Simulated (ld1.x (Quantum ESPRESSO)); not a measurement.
# How the radius of the s waves shapes a TM potential for Pd

One potential is built and tested. Then the radius of the s waves is changed, to learn what it costs or gains.

Program: ld1.x (Quantum ESPRESSO) 7.5. Reference atom: LDA (PZ), scalar-relativistic, spherical and spin-unpolarised. All values are calculated.

1 further run of the same task is left out (it didn't finish).

## 1. Starting point

Typed settings, in words:

| Item | Value |
| --- | --- |
| element | palladium (Pd, Z = 46) |
| type | norm-conserving Troullier–Martins (Kleinman–Bylander form) |
| frozen core | [Kr] |
| valence charge | 10 |
| reference configuration | 4d10 5s0 5p0 |
| partial waves | 5s (bound, empty): rc 2.02 bohr; 5p (bound, empty): rc 2.65 bohr; 4d (bound): rc 1.15 bohr |
| local potential | the d channel |
| core correction | not asked for |

## 2. Generation of the first potential

File Pd.in:

```
 &input
   title='Pd', zed=46., rel=1, dft='PZ', iswitch=3,
   config='[Kr] 4d10 5s0 5p0',
   nld=3, rlderiv=2.90, eminld=-2.0, emaxld=5.0, deld=0.02
 /
 &inputp
   pseudotype=2, tm=.true., lloc=2,
   nlcc=.false.,
   file_pseudopw='Pd.UPF', file_wfcaegen='ae.wfc', file_wfcncgen='nc.wfc', file_beta='beta', file_chi='chi'
 /
3
5S  1  0   0.00   0.00  2.02  2.02  0.0
5P  2  1   0.00   0.00  2.65  2.65  0.0
4D  3  2  10.00   0.00  1.15  1.15  0.0
 &test
   configts(1)='4d10 5s0 5p0'
 /
```

Run with:

```sh
ld1.x < Pd.in > Pd.out
```

The output, Pd.out (without the banner and most projector matrices):

```text
     Program LD1 v.7.5
     --------------------------- All-electron run ----------------------------

     Pd
     scalar relativistic calculation

     atomic number is 46.00
     dft =PZ   lsd =0 sic =0 latt =0  beta=0.20 tr2=1.0E-14
     Exchange-correlation= PZ
                           (   1   1   0   0   0   0   0)
     mesh =1235 r(mesh) =  99.12271 a.u. xmin = -7.00 dx = 0.01250
     1 Ry =  13.60569312 eV, c = 137.03599908

     n l     nl                  e(Ry)          e(Ha)          e(eV)
     1 0     1S 1( 2.00)     -1773.9483      -886.9741    -24135.7958
     2 0     2S 1( 2.00)      -259.0643      -129.5322     -3524.7496
     2 1     2P 1( 6.00)      -232.4225      -116.2113     -3162.2694
     3 0     3S 1( 2.00)       -46.6700       -23.3350      -634.9781
     3 1     3P 1( 6.00)       -37.9127       -18.9564      -515.8290
     4 0     4S 1( 2.00)        -6.2796        -3.1398       -85.4386
     4 1     4P 1( 6.00)        -3.7751        -1.8876       -51.3634
     3 2     3D 1(10.00)       -23.9579       -11.9790      -325.9644
     4 2     4D 1(10.00)        -0.3169        -0.1585        -4.3119
     5 0     5S 1( 0.00)        -0.2660        -0.1330        -3.6188
     5 1     5P 1( 0.00)        -0.0264        -0.0132        -0.3589

     final scf error:  3.8E-15 reached in  21 iterations

     Etot =  -10082.261635 Ry,   -5041.130817 Ha, -137176.157790 eV

     Ekin =   10455.016190 Ry,    5227.508095 Ha,  142247.741872 eV
     Encl =  -24372.667234 Ry,  -12186.333617 Ha, -331607.030971 eV
     Eh   =    4113.580269 Ry,    2056.790135 Ha,   55968.110777 eV
     Exc  =    -278.190860 Ry,    -139.095430 Ha,   -3784.979469 eV

     normalization and overlap integrals

     s(1S/1S) =  1.000000  <r> =   0.0319  <r2> =    0.0014  r(max) =   0.0207
     s(2S/2S) =  1.000000  <r> =   0.1385  <r2> =    0.0226  r(max) =   0.1175
     s(2P/2P) =  1.000000  <r> =   0.1207  <r2> =    0.0178  r(max) =   0.0938
     s(3S/3S) =  1.000000  <r> =   0.3800  <r2> =    0.1652  r(max) =   0.3443
     s(3P/3P) =  1.000000  <r> =   0.3792  <r2> =    0.1671  r(max) =   0.3358
     s(4S/4S) =  1.000000  <r> =   0.9458  <r2> =    1.0156  r(max) =   0.8469
     s(4P/4P) =  1.000000  <r> =   1.0435  <r2> =    1.2525  r(max) =   0.9129
     s(3D/3D) =  1.000000  <r> =   0.3579  <r2> =    0.1529  r(max) =   0.2819
     s(4D/4D) =  1.000000  <r> =   1.5916  <r2> =    3.2511  r(max) =   1.1012
     s(5S/5S) =  1.000000  <r> =   3.3534  <r2> =   13.1390  r(max) =   2.6415
     s(5P/5P) =  1.000000  <r> =   5.9576  <r2> =   44.9683  r(max) =   4.0913

     ------------------------ End of All-electron run ------------------------

     --------------------- Generating NC pseudopotential ---------------------

      Generating local pot.: lloc=2, matching radius rcloc =   1.1500

      Wfc   5S  rcut= 2.006  Using Troullier-Martins method

      Wfc   5P  rcut= 2.642  Using Troullier-Martins method

     ------------------- End of pseudopotential generation -------------------

     [... the all-electron block is printed once more ...]


     Computing logarithmic derivative in   2.90121
     Computing logarithmic derivative in   2.90121
     Computing the partial wave expansion
     R is outside the sphere for l=    0 j= 0.00
     R is outside the sphere for l=    1 j= 0.00
       no projector for channel:   2

     ---------------------- Testing the pseudopotential ----------------------

     Pd
     scalar relativistic calculation

     atomic number is 46.00   valence charge is 10.00
     dft =PZ   lsd =0 sic =0 latt =0  beta=0.20 tr2=1.0E-14
     mesh =1235 r(mesh) =  99.12271 xmin = -7.00 dx = 0.01250

     n l     nl             e AE (Ry)        e PS (Ry)    De AE-PS (Ry)
     3 2     4D   1(10.00)       -0.31692       -0.31689       -0.00003
     1 0     5S   1( 0.00)       -0.26598       -0.26598       -0.00000
     2 1     5P   1( 0.00)       -0.02638       -0.02638       -0.00000

     eps = 8.1E-15  iter = 13

     Etot =  -10082.261635 Ry,   -5041.130817 Ha, -137176.157790 eV
     Etotps =   -58.137676 Ry,     -29.068838 Ha,    -791.003385 eV

     Ekin =      56.548461 Ry,      28.274231 Ha,     769.381010 eV
     Encl =    -162.945614 Ry,     -81.472807 Ha,   -2216.988022 eV
     Ehrt =      57.976691 Ry,      28.988345 Ha,     788.813064 eV
     Ecxc =      -9.717214 Ry,      -4.858607 Ha,    -132.209437 eV

     ---------------------- End of pseudopotential test ----------------------
```

Run time: 1.3 s. Hardware: 1 thread, shared host. This counts the later configuration tests of the new file too.

Partial waves on a coarse radial grid (AE all-electron, PS pseudo):

```
r (bohr)    5p AE   5p PS
   0.132  -0.0114  0.0010
   0.265   0.0823  0.0040
   0.398   0.0336  0.0091
   0.530  -0.0548  0.0161
   0.663  -0.1163  0.0252
   0.795  -0.1363  0.0362
   0.928  -0.1232  0.0494
   1.060  -0.0894  0.0645
   1.193  -0.0445  0.0818
   1.325   0.0039  0.1009
   1.458   0.0526  0.1223
   1.590   0.0987  0.1454
   1.723   0.1417  0.1704
   1.855   0.1805  0.1964
   1.988   0.2158  0.2233
   2.120   0.2470  0.2499
   2.252   0.2747  0.2755
   2.385   0.2993  0.2994
   2.518   0.3208  0.3208
   2.650   0.3394  0.3394
   2.782   0.3555  0.3555
   2.915   0.3694  0.3694
   3.048   0.3811  0.3811
   3.180   0.3909  0.3909
   3.312   0.3989  0.3989
   3.445   0.4053  0.4053
```

## 3. Configuration tests

File Pd.test.in:

```
 &input
   title='Pd', zed=46., rel=1, dft='PZ', iswitch=2,
   config='[Kr] 4d10 5s0 5p0'
 /
 &test
   file_pseudo='Pd.UPF', nconf=10,
   configts(1)='4d10 5s0 5p0',
   configts(2)='4d9 5s0 5p0',
   configts(3)='4d8 5s0 5p0',
   configts(4)='4d7 5s0 5p0',
   configts(5)='4d9 5s1 5p0',
   configts(6)='4d9 5s0 5p1',
   configts(7)='4d6 5s0 5p0',
   configts(8)='4d9.5 5s0 5p0',
   configts(9)='4d9 5s0 5p0', lsdts(9)=1,
   configts(10)='4d8 5s0 5p0', lsdts(10)=1
 /
```

Run with:

```sh
ld1.x < Pd.test.in > Pd.test.out
```

Pd.test.out, the pseudopotential blocks, each with the warnings that came before it:

```text
     ---------------------- Testing the pseudopotential ----------------------

     Pd
     scalar relativistic calculation

     atomic number is 46.00   valence charge is 10.00
     dft =PZ   lsd =0 sic =0 latt =0  beta=0.20 tr2=1.0E-14
     mesh =1235 r(mesh) =  99.12271 xmin = -7.00 dx = 0.01250

     n l     nl             e AE (Ry)        e PS (Ry)    De AE-PS (Ry)
     3 2     4D   1(10.00)       -0.31692       -0.31689       -0.00003
     1 0     5S   1( 0.00)       -0.26598       -0.26598       -0.00000
     2 1     5P   1( 0.00)       -0.02638       -0.02638       -0.00000

     eps = 9.3E-15  iter = 13

     Etot =  -10082.261635 Ry,   -5041.130817 Ha, -137176.157790 eV
     Etotps =   -58.137676 Ry,     -29.068838 Ha,    -791.003384 eV

     Ekin =      56.548461 Ry,      28.274231 Ha,     769.381010 eV
     Encl =    -162.945614 Ry,     -81.472807 Ha,   -2216.988021 eV
     Ehrt =      57.976691 Ry,      28.988345 Ha,     788.813064 eV
     Ecxc =      -9.717214 Ry,      -4.858607 Ha,    -132.209437 eV

     ---------------------- End of pseudopotential test ----------------------

     Warning: n=2, l=1 expected 0 nodes, found 1
     ---------------------- Testing the pseudopotential ----------------------

     Pd
     [...]
     n l     nl             e AE (Ry)        e PS (Ry)    De AE-PS (Ry)
     3 2     4D   1( 9.00)       -1.09420       -1.09518        0.00098
     1 0     5S   1( 0.00)       -0.83649       -0.83493       -0.00156
     2 1     5P   1( 0.00)       -0.46931       -0.58005        0.11075  !

     eps = 5.9E-15  iter =  9

     Etot =  -10081.571572 Ry,   -5040.785786 Ha, -137166.769000 eV
     Etotps =   -57.447403 Ry,     -28.723701 Ha,    -781.611732 eV
     dEtot_ae =       0.690063 Ry
     dEtot_ps =       0.690274 Ry,   Delta E=      -0.000210 Ry

     [...]
     ---------------------- End of pseudopotential test ----------------------

     ---------------------- Testing the pseudopotential ----------------------

     Pd
     [...]
     n l     nl             e AE (Ry)        e PS (Ry)    De AE-PS (Ry)
     3 2     4D   1( 8.00)       -2.02678       -2.03371        0.00693  !
     1 0     5S   1( 0.00)       -1.51294       -1.51140       -0.00154
     2 1     5P   1( 0.00)       -1.04520       -1.04520        0.00000

     eps = 1.3E-15  iter =  7

     Etot =  -10080.022147 Ry,   -5040.011074 Ha, -137145.688006 eV
     Etotps =   -55.894454 Ry,     -27.947227 Ha,    -760.482784 eV
     dEtot_ae =       2.239488 Ry
     dEtot_ps =       2.243223 Ry,   Delta E=      -0.003735 Ry

     [...]
     ---------------------- End of pseudopotential test ----------------------

     Warning: n=1, l=0 expected 0 nodes, found 1
     ---------------------- Testing the pseudopotential ----------------------

     Pd
     [...]
     n l     nl             e AE (Ry)        e PS (Ry)    De AE-PS (Ry)
     3 2     4D   1( 7.00)       -3.07666       -3.09653        0.01987  !
     1 0     5S   1( 0.00)       -2.27029       -2.40169        0.13140  !
     2 1     5P   1( 0.00)       -1.71321       -1.71321        0.00000

     eps = 2.0E-15  iter =  9

     Etot =  -10077.479460 Ry,   -5038.739730 Ha, -137111.092985 eV
     Etotps =   -53.338712 Ry,     -26.669356 Ha,    -725.710144 eV
     dEtot_ae =       4.782175 Ry
     dEtot_ps =       4.798965 Ry,   Delta E=      -0.016790 Ry

     [...]
     ---------------------- End of pseudopotential test ----------------------

     ---------------------- Testing the pseudopotential ----------------------

     Pd
     [...]
     n l     nl             e AE (Ry)        e PS (Ry)    De AE-PS (Ry)
     3 2     4D   1( 9.00)       -0.50715       -0.50974        0.00260
     1 0     5S   1( 1.00)       -0.34245       -0.34080       -0.00164
     2 1     5P   1( 0.00)       -0.06672       -0.06551       -0.00121

     eps = 5.3E-16  iter = 10

     Etot =  -10082.156101 Ry,   -5041.078051 Ha, -137174.721931 eV
     Etotps =   -58.030373 Ry,     -29.015187 Ha,    -789.543452 eV
     dEtot_ae =       0.105534 Ry
     dEtot_ps =       0.107303 Ry,   Delta E=      -0.001769 Ry

     [...]
     ---------------------- End of pseudopotential test ----------------------

     ---------------------- Testing the pseudopotential ----------------------

     Pd
     [...]
     n l     nl             e AE (Ry)        e PS (Ry)    De AE-PS (Ry)
     3 2     4D   1( 9.00)       -0.63908       -0.64279        0.00371
     1 0     5S   1( 0.00)       -0.43450       -0.43361       -0.00088
     2 1     5P   1( 1.00)       -0.13726       -0.13649       -0.00076

     eps = 3.9E-17  iter = 10

     Etot =  -10081.870756 Ry,   -5040.935378 Ha, -137170.839611 eV
     Etotps =   -57.745275 Ry,     -28.872637 Ha,    -785.664488 eV
     dEtot_ae =       0.390879 Ry
     dEtot_ps =       0.392402 Ry,   Delta E=      -0.001523 Ry

     [...]
     ---------------------- End of pseudopotential test ----------------------

     ---------------------- Testing the pseudopotential ----------------------

     Pd
     [...]
     n l     nl             e AE (Ry)        e PS (Ry)    De AE-PS (Ry)
     3 2     4D   1( 6.00)       -4.22328       -4.26286        0.03957  !
     1 0     5S   1( 0.00)       -3.09550       -3.09550        0.00000
     2 1     5P   1( 0.00)       -2.45669       -2.45669        0.00000

     eps = 2.7E-16  iter =  7

     Etot =  -10073.837384 Ry,   -5036.918692 Ha, -137061.540014 eV
     Etotps =   -49.666972 Ry,     -24.833486 Ha,    -675.753575 eV
     dEtot_ae =       8.424251 Ry
     dEtot_ps =       8.470705 Ry,   Delta E=      -0.046454 Ry

     [...]
     ---------------------- End of pseudopotential test ----------------------

     ---------------------- Testing the pseudopotential ----------------------

     Pd
     [...]
     n l     nl             e AE (Ry)        e PS (Ry)    De AE-PS (Ry)
     3 2     4D   1( 9.50)       -0.68239       -0.68246        0.00007
     1 0     5S   1( 0.00)       -0.53543       -0.53471       -0.00073
     2 1     5P   1( 0.00)       -0.22598       -0.22538       -0.00060

     eps = 3.0E-15  iter = 14

     Etot =  -10082.013979 Ry,   -5041.006990 Ha, -137172.788265 eV
     Etotps =   -57.890035 Ry,     -28.945018 Ha,    -787.634053 eV
     dEtot_ae =       0.247656 Ry
     dEtot_ps =       0.247641 Ry,   Delta E=       0.000014 Ry

     [...]
     ---------------------- End of pseudopotential test ----------------------

     ---------------------- Testing the pseudopotential ----------------------

     Pd
     [...]
     n l     nl             e AE (Ry)        e PS (Ry)    De AE-PS (Ry)
     3 2     4D   1( 5.00)       -1.11442       -1.12921        0.01479  !
     1 0     5S   1( 0.00)       -0.84493       -0.84424       -0.00068
     2 1     5P   1( 0.00)       -0.47404       -0.47404        0.00000
     3 2     4D   2( 4.00)       -1.07194       -1.05707       -0.01487  !
     1 0     5S   2( 0.00)       -0.82722       -0.82483       -0.00239
     2 1     5P   2( 0.00)       -0.46410       -0.53638        0.07228  !

     eps = 7.4E-15  iter = 13

     Etot =  -10081.582187 Ry,   -5040.791093 Ha, -137166.913426 eV
     Etotps =   -57.465422 Ry,     -28.732711 Ha,    -781.856891 eV
     dEtot_ae =       0.679448 Ry
     dEtot_ps =       0.672255 Ry,   Delta E=       0.007193 Ry

     [...]
     ---------------------- End of pseudopotential test ----------------------

     ---------------------- Testing the pseudopotential ----------------------

     Pd
     [...]
     n l     nl             e AE (Ry)        e PS (Ry)    De AE-PS (Ry)
     3 2     4D   1( 5.00)       -2.06928       -2.10533        0.03604  !
     1 0     5S   1( 0.00)       -1.53230       -1.53479        0.00249
     2 1     5P   1( 0.00)       -1.05797       -1.05797        0.00000
     3 2     4D   2( 3.00)       -1.97581       -1.94139       -0.03442  !
     1 0     5S   2( 0.00)       -1.48958       -1.48256       -0.00702  !
     2 1     5P   2( 0.00)       -1.02963       -1.02963        0.00000

     eps = 2.6E-15  iter = 10

     Etot =  -10080.068807 Ry,   -5040.034404 Ha, -137146.322849 eV
     Etotps =   -55.976023 Ry,     -27.988011 Ha,    -761.592589 eV
     dEtot_ae =       2.192828 Ry
     dEtot_ps =       2.161654 Ry,   Delta E=       0.031174 Ry

     [...]
     ---------------------- End of pseudopotential test ----------------------
```

The tests as a table, with energies relative to 4d10 5s0 5p0. Spin-polarised rows fill open shells by Hund's rule and count from the unpolarised reference. A star marks tests that logged a warning.

| valence configuration | charge | ΔE all-electron (eV) | error AE − PS (meV) |
| --- | --- | --- | --- |
| 4d9 5s0 5p0 * | +1 | 9.389 | -2.9 |
| 4d8 5s0 5p0 | +2 | 30.470 | -51 |
| 4d7 5s0 5p0 * | +3 | 65.065 | -228 |
| 4d9 5s1 5p0 | 0 | 1.436 | -24 |
| 4d9 5s0 5p1 | 0 | 5.318 | -21 |
| 4d6 5s0 5p0 | +4 | 114.618 | -632 |
| 4d9.5 5s0 5p0 | +0.5 | 3.370 | +0.2 |
| 4d9 5s0 5p0 (spin-polarised) | +1 | 9.244 | +98 |
| 4d8 5s0 5p0 (spin-polarised) | +2 | 29.835 | +424 |

## 4. Does it scatter like the atom?

Taken from the files of the generation run. The phase is arctan(r·u′/u) with u = r·R, unwrapped, with energies in Ry. A pole is an energy at which the radial function vanishes at the test radius. The pseudo phase is shifted by a multiple of π to meet the all-electron one at the reference energy. Levels narrower than the energy grid can be missing from the poles. The last column is the largest difference on the grid between −1 and +1 Ry.

| channel | radius (bohr) | reference (Ry) | poles AE | poles PS | window around the reference with phases within 0.05 rad (Ry) | largest difference near zero (rad) |
| --- | --- | --- | --- | --- | --- | --- |
| s | 2.90 | -0.27 | 1.29 | 1.18, 4.35 | below 1.9 | 0.011 |
| p | 2.90 | -0.03 | 2.33 | 2.15 | below 3.0 | 0.013 |
| d | 2.90 | -0.32 | -0.14, 4.32 | -0.14, 4.30 | the whole range | 0.000 |

Phases (rad) along the scan:

```csv
E (Ry),p AE,p PS,d AE,d PS
-2.00,1.313,1.312,1.333,1.333
-1.52,1.270,1.269,1.296,1.296
-1.04,1.202,1.201,1.223,1.223
-0.56,1.073,1.071,0.859,0.859
-0.08,0.739,0.739,-1.624,-1.624
0.40,-0.307,-0.314,-1.835,-1.835
0.88,-1.132,-1.145,-2.000,-2.000
1.36,-1.387,-1.402,-2.338,-2.340
1.84,-1.500,-1.520,-3.336,-3.342
2.32,-1.570,-1.597,-4.191,-4.195
2.80,-1.623,-1.665,-4.465,-4.467
3.28,-1.673,-1.746,-4.585,-4.586
3.76,-1.730,-1.890,-4.655,-4.657
4.24,-1.810,-2.353,-4.705,-4.706
4.72,-1.956,-3.906,-4.747,-4.748
```

(Continued in part 2 of 2.)
